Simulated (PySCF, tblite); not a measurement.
# C4H11GeOSiSr+, a cluster of ions: infrared bands, NMR shifts and interaction energy, part 2 of 2

tblite 0.8.0 and PySCF 2.14.0. Atoms count from 0, parts from 1. Earlier steps stand in the parts before.

### 5 Interaction energy: PBE0-D3(BJ)/def2-SVP

The job: settings as JSON, then the geometry in Å.

```
{"job": {"kind": "inter", "xc": "PBE0", "basis": "def2-SVP", "disp": "d3bj", "pairs": false}, "charge": 1, "multiplicity": 1, "parts": [{"atoms": "0-17", "charge": -1, "multiplicity": 1}, {"atoms": "18-18", "charge": 2, "multiplicity": 1}]}
C      1.748669     0.017050    -2.901430
C      1.321318    -1.067416    -2.283252
Ge     1.512356    -1.362003    -0.322482
O     -0.118541    -1.302059     0.334475
Si    -1.136210    -0.212511     1.031305
C     -0.615995    -0.085208     2.862809
C     -0.827226     1.495899     0.212420
H      1.619090     0.173318    -3.962814
H      2.263156     0.820874    -2.355927
H      0.808008    -1.848617    -2.833308
H      1.805453    -2.862025    -0.023880
H     -2.455811    -0.771410     0.770792
H      0.455930     0.148934     2.974159
H     -0.794416    -1.027946     3.371710
H     -1.182825     0.675266     3.389487
H     -1.752536     2.056278     0.135554
H     -0.130509     2.124623     0.788524
H     -0.438507     1.371367    -0.802002
Sr     2.953780     0.822235     0.784423
```

Method: PBE0-D3(BJ)/def2-SVP interaction energy, counterpoise and uncorrected, gas phase.

Standard output:

```text
part 1, own basis, geometry of the cluster
coarse grid: 66920 points
cycle   1  E = -2599.4083657772  dE = -1.760e-01  |g| = 9.663e-01  |ddm| = 4.228e+00
cycle   2  E = -2598.9423042394  dE =  4.661e-01  |g| = 1.762e+00  |ddm| = 4.326e+00
cycle   3  E = -2599.6026827670  dE = -6.604e-01  |g| = 2.610e-01  |ddm| = 3.424e+00
cycle   4  E = -2599.6170049740  dE = -1.432e-02  |g| = 7.229e-02  |ddm| = 3.392e-01
cycle   5  E = -2599.6182889242  dE = -1.284e-03  |g| = 1.421e-02  |ddm| = 9.954e-02
cycle   6  E = -2599.6183429960  dE = -5.407e-05  |g| = 6.366e-03  |ddm| = 2.653e-02
cycle   7  E = -2599.6183535449  dE = -1.055e-05  |g| = 1.449e-03  |ddm| = 8.593e-03
cycle   8  E = -2599.6183542341  dE = -6.892e-07  |g| = 3.212e-04  |ddm| = 3.054e-03
final grid: 140096 points
cycle   9  E = -2599.6183405970  dE = -7.801e-08  |g| = 3.590e-04  |ddm| = 4.014e-03
cycle  10  E = -2599.6183405795  dE =  1.741e-08  |g| = 4.477e-04  |ddm| = 1.175e-03
cycle  11  E = -2599.6183406351  dE = -5.553e-08  |g| = 5.993e-05  |ddm| = 5.672e-04
cycle  12  E = -2599.6183406361  dE = -9.750e-10  |g| = 1.231e-05  |ddm| = 8.057e-05
converged SCF energy = -2599.6183406361

part 2, own basis, geometry of the cluster
coarse grid: 8088 points
cycle   1  E = -29.3739100941  dE = -1.040e+01  |g| = 1.479e+00  |ddm| = 3.145e+00
cycle   2  E = -30.0399579128  dE = -6.660e-01  |g| = 2.093e-01  |ddm| = 2.465e+00
cycle   3  E = -30.0559555650  dE = -1.600e-02  |g| = 1.011e-02  |ddm| = 4.095e-01
cycle   4  E = -30.0559912921  dE = -3.573e-05  |g| = 9.698e-05  |ddm| = 1.956e-02
cycle   5  E = -30.0559912956  dE = -3.498e-09  |g| = 1.692e-06  |ddm| = 1.844e-04
final grid: 14048 points
cycle   6  E = -30.0559913126  dE = -1.290e-12  |g| = 2.263e-07  |ddm| = 3.898e-06
converged SCF energy = -30.0559913126

part 1, own basis, relaxed alone
coarse grid: 66920 points
cycle   1  E = -2599.4272926247  dE = -3.617e-01  |g| = 9.905e-01  |ddm| = 4.109e+00
cycle   2  E = -2598.8417024839  dE =  5.856e-01  |g| = 1.908e+00  |ddm| = 4.192e+00
cycle   3  E = -2599.6266515013  dE = -7.849e-01  |g| = 2.865e-01  |ddm| = 3.390e+00
cycle   4  E = -2599.6445714893  dE = -1.792e-02  |g| = 8.212e-02  |ddm| = 3.649e-01
cycle   5  E = -2599.6461734225  dE = -1.602e-03  |g| = 2.089e-02  |ddm| = 1.076e-01
cycle   6  E = -2599.6462849576  dE = -1.115e-04  |g| = 7.530e-03  |ddm| = 2.700e-02
cycle   7  E = -2599.6463003364  dE = -1.538e-05  |g| = 1.616e-03  |ddm| = 1.041e-02
cycle   8  E = -2599.6463011260  dE = -7.895e-07  |g| = 4.007e-04  |ddm| = 2.649e-03
final grid: 140096 points
cycle   9  E = -2599.6463182017  dE = -4.384e-08  |g| = 4.264e-04  |ddm| = 2.156e-03
cycle  10  E = -2599.6463181821  dE =  1.957e-08  |g| = 5.127e-04  |ddm| = 8.724e-04
cycle  11  E = -2599.6463182428  dE = -6.070e-08  |g| = 7.897e-05  |ddm| = 4.994e-04
cycle  12  E = -2599.6463182442  dE = -1.346e-09  |g| = 1.039e-05  |ddm| = 7.916e-05
cycle  13  E = -2599.6463182442  dE = -2.547e-11  |g| = 3.555e-06  |ddm| = 1.948e-05
converged SCF energy = -2599.6463182442

part 2, own basis, relaxed alone: E = -30.0559913126 (as before)

cluster
final grid: 154144 points
cycle   1  E = -2630.0518542444  dE = -9.778e-02  |g| = 3.499e-01  |ddm| = 3.369e+00
cycle   2  E = -2630.0444769134  dE =  7.377e-03  |g| = 4.433e-01  |ddm| = 1.615e+00
cycle   3  E = -2630.1007642542  dE = -5.629e-02  |g| = 1.184e-01  |ddm| = 7.376e-01
cycle   4  E = -2630.1042780523  dE = -3.514e-03  |g| = 2.160e-02  |ddm| = 1.543e-01
cycle   5  E = -2630.1043987530  dE = -1.207e-04  |g| = 7.464e-03  |ddm| = 4.814e-02
cycle   6  E = -2630.1044152181  dE = -1.647e-05  |g| = 2.087e-03  |ddm| = 1.214e-02
cycle   7  E = -2630.1044163675  dE = -1.149e-06  |g| = 6.183e-04  |ddm| = 3.175e-03
cycle   8  E = -2630.1044164460  dE = -7.852e-08  |g| = 3.299e-04  |ddm| = 9.587e-04
cycle   9  E = -2630.1044164748  dE = -2.887e-08  |g| = 7.640e-05  |ddm| = 4.238e-04
cycle  10  E = -2630.1044164768  dE = -1.946e-09  |g| = 2.092e-05  |ddm| = 1.610e-04
cycle  11  E = -2630.1044164770  dE = -2.055e-10  |g| = 7.397e-06  |ddm| = 6.046e-05
converged SCF energy = -2630.1044164770

part 1 in the basis of the cluster
final grid: 154144 points
cycle   1  E = -2599.6252118541  dE = -6.898e-03  |g| = 2.270e-02  |ddm| = 8.150e-01
cycle   2  E = -2599.6255442797  dE = -3.324e-04  |g| = 2.477e-02  |ddm| = 1.572e-01
cycle   3  E = -2599.6257065008  dE = -1.622e-04  |g| = 8.874e-03  |ddm| = 4.813e-02
cycle   4  E = -2599.6257355175  dE = -2.902e-05  |g| = 3.815e-03  |ddm| = 2.914e-02
cycle   5  E = -2599.6257398883  dE = -4.371e-06  |g| = 8.543e-04  |ddm| = 9.819e-03
cycle   6  E = -2599.6257402151  dE = -3.268e-07  |g| = 1.178e-04  |ddm| = 3.002e-03
cycle   7  E = -2599.6257402204  dE = -5.273e-09  |g| = 1.152e-04  |ddm| = 6.726e-04
cycle   8  E = -2599.6257402238  dE = -3.439e-09  |g| = 1.343e-05  |ddm| = 1.542e-04
cycle   9  E = -2599.6257402240  dE = -1.110e-10  |g| = 5.080e-06  |ddm| = 6.494e-05
converged SCF energy = -2599.6257402240

part 2 in the basis of the cluster
final grid: 154144 points
cycle   1  E = -30.0560084671  dE = -1.848e-05  |g| = 5.842e-04  |ddm| = 3.483e-02
cycle   2  E = -30.0560085637  dE = -9.657e-08  |g| = 2.345e-04  |ddm| = 1.243e-03
cycle   3  E = -30.0560085807  dE = -1.696e-08  |g| = 1.016e-05  |ddm| = 5.774e-04
cycle   4  E = -30.0560085807  dE = -3.481e-11  |g| = 7.290e-07  |ddm| = 1.558e-05
converged SCF energy = -30.0560085807

Interaction energy (kcal/mol)
  counterpoise     -269.390
  uncorrected      -274.062
  dispersion part    -4.162
  deformation        17.555
  binding          -251.834

Decomposition of the uncorrected value (kcal/mol)
  electrostatic    -274.935
  Pauli              99.374
  orbital           -94.340
  dispersion         -4.162

Charge of each part in the cluster: -0.801 1.801
```

Wall time 3.4 min (1 thread of Intel Xeon at 2.70GHz, shared host); peak memory 0.73 GiB.

Contacts at this geometry (a selection, picked against the atoms' radii; other short pairs can be missing):

```tsv
atoms	distance (Å)	kind (by distance and angle)	angle (°)
Ge2···Sr18	2.84	bonding distance	–
```

The decomposition goes in steps from the parts' own densities: electrostatics between them unchanged, then the rise on making their orbitals orthogonal (called Pauli here; it holds the exchange-correlation between the parts too, so it can be small or negative at long range), then orbital relaxation, then the dispersion term. Charges of the parts share the cluster's density out in proportion to the parts' own densities.

The SCF energies in the log hold no dispersion term; the tabulated energies do.

The parts:

```tsv
part	SMILES	deformation (kcal/mol)	HOMO alone (eV)	charge in the cluster (e)
1	C=[CH][GeH-][O][SiH](C)C	17.56	-0.97	-0.801
2	[Sr+2]	0.00	-38.65	1.801
```

0.95 electrons are displaced on forming the cluster; the change lies nearest to Sr18 23 %; Ge2 10 %; H10 9 %; O3 6 %.

### 6 Interaction energy: M06-2X-D3(0)/def2-SVP

Settings changed since step 5:

```diff
@@ -1,2 +1,2 @@
-{"job": {"kind": "inter", "xc": "PBE0", "basis": "def2-SVP", "disp": "d3bj", "pairs": false}, "charge": 1, "multiplicity": 1, "parts": [{"atoms": "0-17", "charge": -1, "multiplicity": 1}, {"atoms": "18-18", "charge": 2, "multiplicity": 1}]}
+{"job": {"kind": "inter", "xc": "M06-2X", "basis": "def2-SVP", "disp": "d3zero"}, "charge": 1, "multiplicity": 1, "parts": [{"atoms": "0-17", "charge": -1, "multiplicity": 1}, {"atoms": "18-18", "charge": 2, "multiplicity": 1}]}
 C      1.748669     0.017050    -2.901430
```

Method: M06-2X-D3(0)/def2-SVP interaction energy, counterpoise and uncorrected, gas phase.

Standard output:

```text
part 1, own basis, geometry of the cluster
coarse grid: 66920 points
cycle   1  E = -2600.0044981327  dE = -5.599e-02  |g| = 7.963e-01  |ddm| = 4.211e+00
cycle   2  E = -2599.9100662008  dE =  9.443e-02  |g| = 1.093e+00  |ddm| = 2.512e+00
cycle   3  E = -2600.1515657875  dE = -2.415e-01  |g| = 1.150e-01  |ddm| = 1.555e+00
cycle   4  E = -2600.1541664994  dE = -2.601e-03  |g| = 4.325e-02  |ddm| = 1.437e-01
cycle   5  E = -2600.1546833884  dE = -5.169e-04  |g| = 6.642e-03  |ddm| = 5.902e-02
cycle   6  E = -2600.1546960444  dE = -1.266e-05  |g| = 2.940e-03  |ddm| = 1.328e-02
cycle   7  E = -2600.1546986372  dE = -2.593e-06  |g| = 1.038e-03  |ddm| = 4.998e-03
final grid: 140096 points
cycle   8  E = -2600.1533925330  dE = -5.548e-06  |g| = 1.709e-03  |ddm| = 1.018e-02
cycle   9  E = -2600.1533926081  dE = -7.506e-08  |g| = 1.811e-03  |ddm| = 4.045e-03
cycle  10  E = -2600.1533934390  dE = -8.309e-07  |g| = 2.335e-04  |ddm| = 1.921e-03
cycle  11  E = -2600.1533934569  dE = -1.797e-08  |g| = 1.134e-04  |ddm| = 4.264e-04
cycle  12  E = -2600.1533934643  dE = -7.355e-09  |g| = 2.260e-05  |ddm| = 3.467e-04
cycle  13  E = -2600.1533934652  dE = -9.641e-10  |g| = 1.083e-05  |ddm| = 1.478e-04
converged SCF energy = -2600.1533934652

part 2, own basis, geometry of the cluster
coarse grid: 8088 points
cycle   1  E = -29.4733306498  dE = -1.034e+01  |g| = 1.289e+00  |ddm| = 3.011e+00
cycle   2  E = -29.9900540381  dE = -5.167e-01  |g| = 1.303e-01  |ddm| = 2.097e+00
cycle   3  E = -29.9959131028  dE = -5.859e-03  |g| = 6.245e-03  |ddm| = 2.542e-01
cycle   4  E = -29.9959251708  dE = -1.207e-05  |g| = 2.914e-04  |ddm| = 1.241e-02
cycle   5  E = -29.9959252012  dE = -3.034e-08  |g| = 6.626e-06  |ddm| = 5.931e-04
final grid: 14048 points
cycle   6  E = -29.9953121861  dE = -2.377e-07  |g| = 6.018e-05  |ddm| = 1.221e-03
cycle   7  E = -29.9953121873  dE = -1.143e-09  |g| = 9.001e-06  |ddm| = 9.077e-05
cycle   8  E = -29.9953121873  dE =  5.329e-13  |g| = 9.141e-06  |ddm| = 1.599e-05
converged SCF energy = -29.9953121873

part 1, own basis, relaxed alone
coarse grid: 66920 points
cycle   1  E = -2600.0254804770  dE = -2.665e-01  |g| = 8.202e-01  |ddm| = 4.079e+00
cycle   2  E = -2599.8922273676  dE =  1.333e-01  |g| = 1.185e+00  |ddm| = 2.449e+00
cycle   3  E = -2600.1774129072  dE = -2.852e-01  |g| = 1.291e-01  |ddm| = 1.599e+00
cycle   4  E = -2600.1808093030  dE = -3.396e-03  |g| = 4.586e-02  |ddm| = 1.524e-01
cycle   5  E = -2600.1813890003  dE = -5.797e-04  |g| = 8.387e-03  |ddm| = 5.961e-02
cycle   6  E = -2600.1814059730  dE = -1.697e-05  |g| = 3.989e-03  |ddm| = 1.252e-02
cycle   7  E = -2600.1814106327  dE = -4.660e-06  |g| = 8.848e-04  |ddm| = 5.568e-03
final grid: 140096 points
cycle   8  E = -2600.1804660524  dE = -6.840e-06  |g| = 1.967e-03  |ddm| = 1.124e-02
cycle   9  E = -2600.1804661813  dE = -1.289e-07  |g| = 2.045e-03  |ddm| = 4.030e-03
cycle  10  E = -2600.1804672527  dE = -1.071e-06  |g| = 2.800e-04  |ddm| = 2.049e-03
cycle  11  E = -2600.1804672755  dE = -2.278e-08  |g| = 1.303e-04  |ddm| = 3.971e-04
cycle  12  E = -2600.1804672829  dE = -7.441e-09  |g| = 1.849e-05  |ddm| = 2.545e-04
cycle  13  E = -2600.1804672832  dE = -2.997e-10  |g| = 8.728e-06  |ddm| = 6.734e-05
converged SCF energy = -2600.1804672832

part 2, own basis, relaxed alone: E = -29.9953121873 (as before)

cluster
final grid: 154144 points
cycle   1  E = -2630.5559900915  dE = -1.259e-01  |g| = 2.174e-01  |ddm| = 2.741e+00
cycle   2  E = -2630.5651849525  dE = -9.195e-03  |g| = 1.831e-01  |ddm| = 6.531e-01
cycle   3  E = -2630.5739199132  dE = -8.735e-03  |g| = 4.955e-02  |ddm| = 2.713e-01
cycle   4  E = -2630.5745054645  dE = -5.856e-04  |g| = 1.062e-02  |ddm| = 5.818e-02
cycle   5  E = -2630.5745610225  dE = -5.556e-05  |g| = 4.303e-03  |ddm| = 3.687e-02
cycle   6  E = -2630.5745678020  dE = -6.779e-06  |g| = 1.137e-03  |ddm| = 9.053e-03
cycle   7  E = -2630.5745683345  dE = -5.325e-07  |g| = 4.207e-04  |ddm| = 2.950e-03
cycle   8  E = -2630.5745684158  dE = -8.129e-08  |g| = 2.142e-04  |ddm| = 1.132e-03
cycle   9  E = -2630.5745684362  dE = -2.049e-08  |g| = 7.172e-05  |ddm| = 5.147e-04
cycle  10  E = -2630.5745684413  dE = -5.066e-09  |g| = 2.138e-05  |ddm| = 3.544e-04
cycle  11  E = -2630.5745684421  dE = -7.931e-10  |g| = 7.028e-06  |ddm| = 1.546e-04
converged SCF energy = -2630.5745684421

part 1 in the basis of the cluster
final grid: 154144 points
cycle   1  E = -2600.1595729899  dE = -6.213e-03  |g| = 1.856e-02  |ddm| = 7.042e-01
cycle   2  E = -2600.1600175925  dE = -4.446e-04  |g| = 1.226e-02  |ddm| = 1.721e-01
cycle   3  E = -2600.1601016356  dE = -8.404e-05  |g| = 7.921e-03  |ddm| = 4.151e-02
cycle   4  E = -2600.1601484497  dE = -4.681e-05  |g| = 2.604e-03  |ddm| = 3.866e-02
cycle   5  E = -2600.1601555349  dE = -7.085e-06  |g| = 1.248e-03  |ddm| = 1.655e-02
cycle   6  E = -2600.1601565373  dE = -1.002e-06  |g| = 3.654e-04  |ddm| = 7.815e-03
cycle   7  E = -2600.1601566885  dE = -1.512e-07  |g| = 1.723e-04  |ddm| = 3.489e-03
cycle   8  E = -2600.1601567223  dE = -3.376e-08  |g| = 8.348e-05  |ddm| = 1.335e-03
cycle   9  E = -2600.1601567273  dE = -4.950e-09  |g| = 2.926e-05  |ddm| = 4.419e-04
cycle  10  E = -2600.1601567286  dE = -1.360e-09  |g| = 5.426e-06  |ddm| = 4.032e-04
cycle  11  E = -2600.1601567286  dE = -3.820e-11  |g| = 2.380e-06  |ddm| = 5.853e-05
converged SCF energy = -2600.1601567286

part 2 in the basis of the cluster
final grid: 154144 points
cycle   1  E = -29.9953328007  dE = -2.315e-05  |g| = 4.250e-04  |ddm| = 2.961e-02
cycle   2  E = -29.9953328469  dE = -4.620e-08  |g| = 7.463e-05  |ddm| = 9.538e-04
cycle   3  E = -29.9953328484  dE = -1.528e-09  |g| = 1.636e-05  |ddm| = 2.330e-04
cycle   4  E = -29.9953328485  dE = -8.476e-11  |g| = 2.782e-07  |ddm| = 3.468e-05
converged SCF energy = -29.9953328485

Interaction energy (kcal/mol)
  counterpoise     -263.064
  uncorrected      -267.344
  dispersion part    -0.088
  deformation        16.980
  binding          -246.084

Decomposition of the uncorrected value (kcal/mol)
  electrostatic    -281.009
  Pauli             104.438
  orbital           -90.684
  dispersion         -0.088

Charge of each part in the cluster: -0.812 1.812
```

It took 4.1 min on 1 thread of Intel Xeon at 2.70GHz, shared host; peak memory 0.73 GiB.

Counterpoise interaction energy: -263.1 kcal/mol.

### 7 Comparing the runs

Energies in kcal/mol, with wall time:

```tsv
run	counterpoise	BSSE	electrostatic	Pauli	orbital	dispersion	time
PBE0-D3(BJ)/def2-SVP	-269.4	4.67	-274.9	99.37	-94.34	-4.16	3.4 min
M06-2X-D3(0)/def2-SVP	-263.1	4.28	-281.0	104.4	-90.68	-0.09	4.1 min
```

### 8 Results

What follows sums up all 2 parts.

```
                                                   quantity                                                                   value
                                  binding energy (GFN2-xTB)            -683.6 kcal/mol (rough: tight binding is poor for bare ions)
                  strongest single infrared mode (GFN2-xTB)                                                                863 cm⁻¹
       $^{13}$C shifts against TMS (PBE0/def2-SVP+pcSseg-1)                                              161.9, 139.5, 7.2, 4.6 ppm
        $^{1}$H shifts against TMS (PBE0/def2-SVP+pcSseg-1)  8.16, 6.80, 6.53, 5.86, 5.66, 1.30, 1.16, 0.99, 0.57, -0.46, -0.50 ppm
    $^{73}$Ge shifts against GeMe4 (PBE0/def2-SVP+pcSseg-1)                                                                 -15 ppm
       $^{17}$O shifts against H2O (PBE0/def2-SVP+pcSseg-1)                                                                81.2 ppm
      $^{29}$Si shifts against TMS (PBE0/def2-SVP+pcSseg-1)                                                                 0.0 ppm
                            largest proton shift on binding                                                          H15, +2.09 ppm
    interaction energy, counterpoise (PBE0-D3(BJ)/def2-SVP)                                                         -269.4 kcal/mol
                                        superposition error                                                           4.67 kcal/mol
                          binding energy (with deformation)                                                         -251.8 kcal/mol
            ΔG of binding, 298 K, 1 atm (xTB thermal terms)                                                         -242.7 kcal/mol
range of the interaction energy over the runs of this table                                               -269.4 to -263.1 kcal/mol
```

In the one minimum found, at its xTB geometry, the leading contact, judged by the atoms' radii, is Ge2···Sr18 (bond, 2.84 Å). No mode is imaginary at GFN2-xTB; the softest lies at 28 cm⁻¹. At PBE0/def2-SVP+pcSseg-1: The largest span, 269 ppm, is at C1, where the paramagnetic term is -236 ppm. On binding (GIAO PBE0/pcSseg-1 Sr:def2-SVP NMR shielding, core potentials from Rb on, gas phase), H15 moves most among the protons, 2.09 ppm downfield. Of the attraction, electrostatic 74 %, orbital 25 %, dispersion 1 %; Pauli repulsion takes back 99.37 kcal/mol. With harmonic xTB thermal terms the free energy of binding in the gas phase is about -242.7 kcal/mol; soft modes make that rough. The geometry is that of tight binding, not a minimum at this level, so the binding values are rough. The reference is the separated ions, which need not be the lowest way to part; the binding energy is no measure of stability. Tight binding gave -683.6 kcal/mol, far from this level. The interaction energy runs from -269.4 (PBE0-D3(BJ)/def2-SVP) to -263.1 kcal/mol (M06-2X-D3(0)/def2-SVP). Tight-binding geometries are rough for metal atoms; that holds for every run here that uses one unrelaxed. Outside the core-level steps, atoms from Rb on carry core potentials, lighter ones are non-relativistic, and spin-orbit coupling is left out. Spin-orbit coupling is left out, which matters for shieldings and couplings at and beside the heavy atoms.
